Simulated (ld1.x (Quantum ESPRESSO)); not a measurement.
**An ultrasoft potential for Yb, from input to tests**

Do these settings give a usable potential? It is generated, then checked for transferability, scattering, ghosts and hardness.

Method: ld1.x (Quantum ESPRESSO) 7.5, LDA (PW92), scalar-relativistic.

### 1 Settings

Typed settings, in words:

```json
{"element": "ytterbium (Yb, Z = 70)", "type": "ultrasoft", "frozen core": "[Xe]", "valence charge": "16", "reference configuration": "4f13 5d0 6s0 6p0 (charge +3)", "partial waves": "6s (bound, empty): rcut 1.95, rcutus 2.25 bohr; 6s channel at -0.85 Ry: rcut 1.95, rcutus 2.25 bohr; 6p (bound, empty): rcut 1.85, rcutus 2.55 bohr; 6p channel at 2.8 Ry: rcut 1.85, rcutus 2.55 bohr; 5d (bound, empty): rcut 1.35, rcutus 1.85 bohr; 5d channel at 1.95 Ry: rcut 1.35, rcutus 1.85 bohr; 4f (bound): rcut 0.65, rcutus 0.80 bohr; 4f channel at -1.85 Ry: rcut 0.65, rcutus 0.80 bohr", "local potential": "all-electron potential smoothed inside 2.10 bohr (lloc = -2)", "core correction": "not asked for", "augmentation charge": "PSQ, radius 0.70 bohr"}
```

The nodes and maxima of the atom's own shells, from an earlier all-electron run, set the scale for the radii.

All-electron outer shells of the reference configuration (LDA (PW92), scalar-relativistic, ld1.x):

```
shell  level (eV)  outermost node (bohr)  outermost maximum (bohr)
   5s      -86.08                   0.58                      1.07
   5p      -57.39                   0.62                      1.21
   4f      -36.36                      –                      0.48
   5d      -25.29                   0.70                      1.67
   6s      -24.22                   1.40                      2.62
   6p      -17.83                   1.66                      3.16
```

### 2 The generation run

The input, Yb.in:

```
 &input
   title='Yb', zed=70., rel=1, dft='PW', iswitch=3,
   config='[Xe] 4f13 5d0 6s0 6p0',
   nld=4, rlderiv=2.75, eminld=-5.0, emaxld=5.0, deld=0.02
 /
 &inputp
   pseudotype=3, tm=.true., lloc=-2, rcloc=2.10,
   nlcc=.false.,
   which_augfun='PSQ', rmatch_augfun=0.70,
   file_pseudopw='Yb.UPF', file_wfcaegen='ae.wfc', file_wfcncgen='nc.wfc', file_beta='beta', file_chi='chi', file_wfcusgen='us.wfc'
 /
8
6S  1  0   0.00   0.00  1.95  2.25  0.0
6S  1  0   0.00  -0.85  1.95  2.25  0.0
6P  2  1   0.00   0.00  1.85  2.55  0.0
6P  2  1   0.00   2.80  1.85  2.55  0.0
5D  3  2   0.00   0.00  1.35  1.85  0.0
5D  3  2   0.00   1.95  1.35  1.85  0.0
4F  4  3  13.00   0.00  0.65  0.80  0.0
4F  4  3   0.00  -1.85  0.65  0.80  0.0
 &test
   configts(1)='4f13 5d0 6s0 6p0'
 /
```

Started as:

```sh
$ ld1.x < Yb.in > Yb.out
```

Output in Yb.out (without the banner and most projector matrices):

```text
     Program LD1 v.7.5
     --------------------------- All-electron run ----------------------------

     Yb
     scalar relativistic calculation

     atomic number is 70.00
     dft =PW   lsd =0 sic =0 latt =0  beta=0.20 tr2=1.0E-14
     Exchange-correlation= PW
                           (   1   4   0   0   0   0   0)
     mesh =1269 r(mesh) =  99.63413 a.u. xmin = -7.00 dx = 0.01250
     1 Ry =  13.60569312 eV, c = 137.03599908

     n l     nl                  e(Ry)          e(Ha)          e(eV)
     1 0     1S 1( 2.00)     -4499.9895     -2249.9947    -61225.4756
     2 0     2S 1( 2.00)      -764.5713      -382.2857    -10402.5225
     2 1     2P 1( 6.00)      -674.3841      -337.1921     -9175.4633
     3 0     3S 1( 2.00)      -174.2658       -87.1329     -2371.0074
     3 1     3P 1( 6.00)      -147.0844       -73.5422     -2001.1856
     4 0     4S 1( 2.00)       -36.2606       -18.1303      -493.3504
     4 1     4P 1( 6.00)       -27.3265       -13.6633      -371.7961
     3 2     3D 1(10.00)      -113.9334       -56.9667     -1550.1426
     5 0     5S 1( 2.00)        -6.3270        -3.1635       -86.0831
     5 1     5P 1( 6.00)        -4.2183        -2.1092       -57.3936
     4 2     4D 1(10.00)       -15.5668        -7.7834      -211.7972
     4 3     4F 1(13.00)        -2.6721        -1.3361       -36.3560
     5 2     5D 1( 0.00)        -1.8590        -0.9295       -25.2932
     6 0     6S 1( 0.00)        -1.7804        -0.8902       -24.2236
     6 1     6P 1( 0.00)        -1.3104        -0.6552       -17.8291

     final scf error:  3.7E-15 reached in  35 iterations

     Etot =  -28098.956357 Ry,  -14049.478179 Ha, -382305.777271 eV

     Ekin =   30618.604333 Ry,   15309.302167 Ha,  416587.334415 eV
     Encl =  -69024.995724 Ry,  -34512.497862 Ha, -939132.909631 eV
     Eh   =   10873.573746 Ry,    5436.786873 Ha,  147942.507537 eV
     Exc  =    -566.138713 Ry,    -283.069356 Ha,   -7702.709592 eV

     normalization and overlap integrals

     s(1S/1S) =  1.000000  <r> =   0.0197  <r2> =    0.0005  r(max) =   0.0125
     s(2S/2S) =  1.000000  <r> =   0.0834  <r2> =    0.0082  r(max) =   0.0708
     s(2P/2P) =  1.000000  <r> =   0.0742  <r2> =    0.0067  r(max) =   0.0572
     s(3S/3S) =  1.000000  <r> =   0.2169  <r2> =    0.0538  r(max) =   0.1997
     s(3P/3P) =  1.000000  <r> =   0.2164  <r2> =    0.0543  r(max) =   0.1972
     s(4S/4S) =  1.000000  <r> =   0.4878  <r2> =    0.2688  r(max) =   0.4557
     s(4P/4P) =  1.000000  <r> =   0.5180  <r2> =    0.3054  r(max) =   0.4790
     s(3D/3D) =  1.000000  <r> =   0.1962  <r2> =    0.0451  r(max) =   0.1595
     s(5S/5S) =  1.000000  <r> =   1.1854  <r2> =    1.5803  r(max) =   1.0661
     s(5P/5P) =  1.000000  <r> =   1.3900  <r2> =    2.1885  r(max) =   1.2080
     s(4D/4D) =  1.000000  <r> =   0.5589  <r2> =    0.3628  r(max) =   0.4912
     s(4F/4F) =  1.000000  <r> =   0.7317  <r2> =    0.7004  r(max) =   0.4790
     s(5D/5D) =  1.000000  <r> =   2.0323  <r2> =    4.7639  r(max) =   1.6720
     s(6S/6S) =  1.000000  <r> =   2.8581  <r2> =    9.1091  r(max) =   2.6222
     s(6P/6P) =  1.000000  <r> =   3.4455  <r2> =   13.2848  r(max) =   3.1629

     ------------------------ End of All-electron run ------------------------

     --------------------- Generating US pseudopotential ---------------------

      Generating local potential from pseudized AE potential:
      Matching radius rcloc =   2.1000
      Enforcing V''(0)=0 (lloc=-2)

      Local pseudo, rcloc= 2.120 Estimated cut-off energy=     6.76 Ry
      Wfc-us  6S rcutus= 2.229  Estimated cut-off energy=    23.90 Ry
      Wfc-us  6S rcutus= 2.229  Estimated cut-off energy=     8.98 Ry
      Wfc-us  6P rcutus= 2.526  Estimated cut-off energy=    10.66 Ry
      Wfc-us  6P rcutus= 2.526  Estimated cut-off energy=    17.30 Ry
      Wfc-us  5D rcutus= 1.871  Estimated cut-off energy=    32.11 Ry
      Wfc-us  5D rcutus= 1.871  Estimated cut-off energy=    50.48 Ry
      Wfc-us  4F rcutus= 0.800  Estimated cut-off energy=   244.68 Ry
      Wfc-us  4F rcutus= 0.800  Estimated cut-off energy=   248.75 Ry

     Q pseudized with Bessel functions
     Expected ecutrho=    1314.2341 due to l1=  3   l2=  3

     ------------------- End of pseudopotential generation -------------------

     [... the all-electron block is printed once more ...]


     Computing logarithmic derivative in   2.73950

       Warning: n=1, l=0 expected 0 nodes, found 1
       Setting wfc to zero for this iteration
       (This warning will only be printed once per wavefunction)

       Zero norm: self consistency problem; state:  3 (l=  0, j=0.0)

       Warning: n=2, l=1 expected 0 nodes, found 1
       Setting wfc to zero for this iteration
       (This warning will only be printed once per wavefunction)

       Zero norm: self consistency problem; state:  4 (l=  1, j=0.0)
     Computing logarithmic derivative in   2.73950
     Computing the partial wave expansion
     R is outside the sphere for l=    0 j= 0.00
     R is outside the sphere for l=    0 j= 0.00
     R is outside the sphere for l=    1 j= 0.00
     R is outside the sphere for l=    1 j= 0.00
     R is outside the sphere for l=    2 j= 0.00
     R is outside the sphere for l=    2 j= 0.00
     R is outside the sphere for l=    3 j= 0.00
     R is outside the sphere for l=    3 j= 0.00

     ---------------------- Testing the pseudopotential ----------------------

     Yb
     scalar relativistic calculation

     atomic number is 70.00   valence charge is 16.00
     dft =PW   lsd =0 sic =0 latt =0  beta=0.20 tr2=1.0E-14
     mesh =1269 r(mesh) =  99.63413 xmin = -7.00 dx = 0.01250

     n l     nl             e AE (Ry)        e PS (Ry)    De AE-PS (Ry)
     4 3     4F   1(13.00)       -2.67212       -2.67212        0.00000
     3 2     5D   1( 0.00)       -1.85902       -1.85902        0.00000
     1 0     6S   1( 0.00)       -1.78040       -1.78040        0.00000
     2 1     6P   1( 0.00)       -1.31042       -1.31042        0.00000

     eps = 1.9E-15  iter =  4

     Etot =  -28098.956357 Ry,  -14049.478179 Ha, -382305.777271 eV
     Etotps =  -259.045575 Ry,    -129.522787 Ha,   -3524.494593 eV

     Ekin =     303.949139 Ry,     151.974569 Ha,    4135.438707 eV
     Encl =    -512.508450 Ry,    -256.254225 Ha,   -6973.032699 eV
     Ehrt =     234.421988 Ry,     117.210994 Ha,    3189.473637 eV
     Ecxc =     -31.719181 Ry,     -15.859590 Ha,    -431.561440 eV
     Epseu=    -253.189071 Ry,    -126.594535 Ha,   -3444.812797 eV

     ---------------------- End of pseudopotential test ----------------------
```

It took 1.2 s on 1 thread of Neoverse-V2, shared host. (Generation and the later configuration tests together.)

All-electron and pseudo partial waves u(r) = r·R(r), from the program's wave files:

| r (bohr) | 5d AE | 5d PS |
| --- | --- | --- |
| 0.128 | 0.2120 | 0.0023 |
| 0.255 | -0.0783 | 0.0174 |
| 0.382 | -0.3119 | 0.0551 |
| 0.510 | -0.2758 | 0.1204 |
| 0.638 | -0.0956 | 0.2111 |
| 0.765 | 0.1162 | 0.3185 |
| 0.893 | 0.3110 | 0.4328 |
| 1.020 | 0.4678 | 0.5400 |
| 1.148 | 0.5869 | 0.6311 |
| 1.275 | 0.6699 | 0.6983 |
| 1.402 | 0.7234 | 0.7410 |
| 1.530 | 0.7530 | 0.7619 |
| 1.658 | 0.7630 | 0.7659 |
| 1.785 | 0.7579 | 0.7582 |
| 1.912 | 0.7413 | 0.7413 |
| 2.040 | 0.7157 | 0.7157 |
| 2.168 | 0.6836 | 0.6836 |
| 2.295 | 0.6474 | 0.6474 |
| 2.422 | 0.6085 | 0.6085 |
| 2.550 | 0.5678 | 0.5678 |
| 2.678 | 0.5267 | 0.5267 |
| 2.805 | 0.4862 | 0.4862 |
| 2.932 | 0.4468 | 0.4468 |
| 3.060 | 0.4086 | 0.4086 |
| 3.188 | 0.3722 | 0.3722 |
| 3.315 | 0.3381 | 0.3381 |

### 3 Transferability test

The input, Yb.test.in:

```
 &input
   title='Yb', zed=70., rel=1, dft='PW', iswitch=2,
   config='[Xe] 4f13 5d0 6s0 6p0'
 /
 &test
   file_pseudo='Yb.UPF', nconf=10,
   configts(1)='4f13 5d0 6s0 6p0',
   configts(2)='4f14 5d0 6s2 6p0',
   configts(3)='4f14 5d0 6s1 6p0',
   configts(4)='4f14 5d0 6s0 6p0',
   configts(5)='4f14 5d0.5 6s1.5 6p0',
   configts(6)='4f13 5d1 6s2 6p0',
   configts(7)='4f13 5d1 6s1 6p0',
   configts(8)='4f14 5d1 6s0 6p0',
   configts(9)='4f13 5d0 6s0 6p0', lsdts(9)=1,
   configts(10)='4f14 5d0 6s1 6p0', lsdts(10)=1
 /
```

Started as:

```sh
$ ld1.x < Yb.test.in > Yb.test.out
```

Yb.test.out, the pseudopotential blocks, each with the warnings that came before it:

```text
     Warning: n=1, l=0 expected 0 nodes, found 1
     Warning: n=2, l=1 expected 0 nodes, found 1
     ---------------------- Testing the pseudopotential ----------------------

     Yb
     scalar relativistic calculation

     atomic number is 70.00   valence charge is 16.00
     dft =PW   lsd =0 sic =0 latt =0  beta=0.20 tr2=1.0E-14
     mesh =1269 r(mesh) =  99.63413 xmin = -7.00 dx = 0.01250

     n l     nl             e AE (Ry)        e PS (Ry)    De AE-PS (Ry)
     4 3     4F   1(13.00)       -2.67212       -2.67212        0.00000
     3 2     5D   1( 0.00)       -1.85902       -1.85902        0.00000
     1 0     6S   1( 0.00)       -1.78040       -1.78040        0.00000
     2 1     6P   1( 0.00)       -1.31042       -1.31042        0.00000

     eps = 1.5E-15  iter =  4

     Etot =  -28098.956357 Ry,  -14049.478179 Ha, -382305.777271 eV
     Etotps =  -259.045575 Ry,    -129.522787 Ha,   -3524.494593 eV

     Ekin =     303.949139 Ry,     151.974569 Ha,    4135.438707 eV
     Encl =    -512.508450 Ry,    -256.254225 Ha,   -6973.032699 eV
     Ehrt =     234.421989 Ry,     117.210994 Ha,    3189.473637 eV
     Ecxc =     -31.719181 Ry,     -15.859590 Ha,    -431.561440 eV
     Epseu=    -253.189071 Ry,    -126.594535 Ha,   -3444.812797 eV

     ---------------------- End of pseudopotential test ----------------------
```

9 tests gave no usable energy difference (4f14 5d0 6s2 6p0; 4f14 5d0 6s1 6p0; 4f14 5d0 6s0 6p0; 4f14 5d0.5 6s1.5 6p0; others); the test run stopped with "negative rho".

### 4 Logarithmic derivatives

Taken from the files of the generation run. The phase is arctan(r·u′/u) with u = r·R, unwrapped, with energies in Ry. A pole is an energy at which the radial function vanishes at the test radius. The pseudo phase is shifted by a multiple of π to meet the all-electron one at the reference energy. Levels narrower than the energy grid can be missing from the poles. Left out: s, where the overlap operator is not positive , so their phases aren't trusted. The last column is the largest difference on the grid between −1 and +1 Ry.

```tsv
channel	radius (bohr)	reference (Ry)	poles AE	poles PS	window around the reference with phases within 0.05 rad (Ry)	largest difference near zero (rad)
p	2.74	-1.31	-4.09, 2.27	-1.82, 2.27	-1.7 to -0.7	0.053
d	2.74	-1.86	-1.22, 4.96	-1.22, 4.96	the whole range	0.000
f	2.74	-2.67	-2.65, 2.01	-2.65, 2.05	below 4.0	0.007
```

Phases (rad) along the scan:

| E (Ry) | p AE | p PS | f AE | f PS |
| --- | --- | --- | --- | --- |
| -5.00 | 1.296 | 1.365 | 1.391 | 1.391 |
| -4.48 | 1.020 | 1.347 | 1.378 | 1.378 |
| -3.96 | -1.657 | 1.324 | 1.362 | 1.362 |
| -3.44 | -1.772 | 1.292 | 1.339 | 1.339 |
| -2.92 | -1.836 | 1.246 | 1.294 | 1.294 |
| -2.40 | -1.912 | 1.169 | -1.824 | -1.824 |
| -1.88 | -2.036 | 0.755 | -1.891 | -1.891 |
| -1.36 | -2.307 | -2.307 | -1.978 | -1.978 |
| -0.84 | -3.080 | -3.044 | -2.154 | -2.154 |
| -0.32 | -4.034 | -3.992 | -2.662 | -2.660 |
| 0.20 | -4.392 | -4.373 | -3.841 | -3.835 |
| 0.72 | -4.539 | -4.531 | -4.390 | -4.386 |
| 1.24 | -4.620 | -4.616 | -4.580 | -4.576 |
| 1.76 | -4.673 | -4.671 | -4.678 | -4.673 |
| 2.28 | -4.713 | -4.713 | -4.746 | -4.739 |
| 2.80 | -4.747 | -4.747 | -4.806 | -4.796 |
| 3.32 | -4.780 | -4.780 | -4.874 | -4.856 |
| 3.84 | -4.815 | -4.813 | -4.977 | -4.937 |
| 4.36 | -4.856 | -4.851 | -5.199 | -5.080 |
| 4.88 | -4.914 | -4.900 | -6.025 | -5.463 |

### 5 Plane-wave convergence, by spherical Bessel functions

A separate test, outside the generator: the pseudo-atom's Hamiltonian at the reference potential is diagonalised in spherical Bessel functions j_l(qr) that vanish at 20 bohr, with q² up to the cutoff.

No cutoffs are read. The overlap operator is not positive in s (lowest eigenvalue -5.042), so the test is not defined there. Ghost test: ghost state, bound below the all-electron valence or empty levels of the same l: p at -25.0 eV (s not tested).

### 6 Outcome

| quantity | value |
| --- | --- |
| cutoffs | not determined |
| bound ghosts | p at -25.00 eV |
| configuration tests | no usable energy difference |
| largest phase difference near zero energy, channels read | 0.053 rad |
| lowest eigenvalue of the overlap (Bessel basis) | -5.042 (s) |
| density cutoff estimated by the generator | 1314 Ry |

A bound ghost (p) makes it unfit for use: electrons can fall into a state that the atom doesn't have. The overlap operator is not positive definite in s, so a plane-wave run would break down once the basis is large enough. The test run broke off, so later configurations gave nothing; no test gave an energy difference. No cutoffs are read. Near zero energy the largest phase difference among the channels read is 0.05 rad, in the p channel. All of this concerns the isolated atom, not yet a solid.
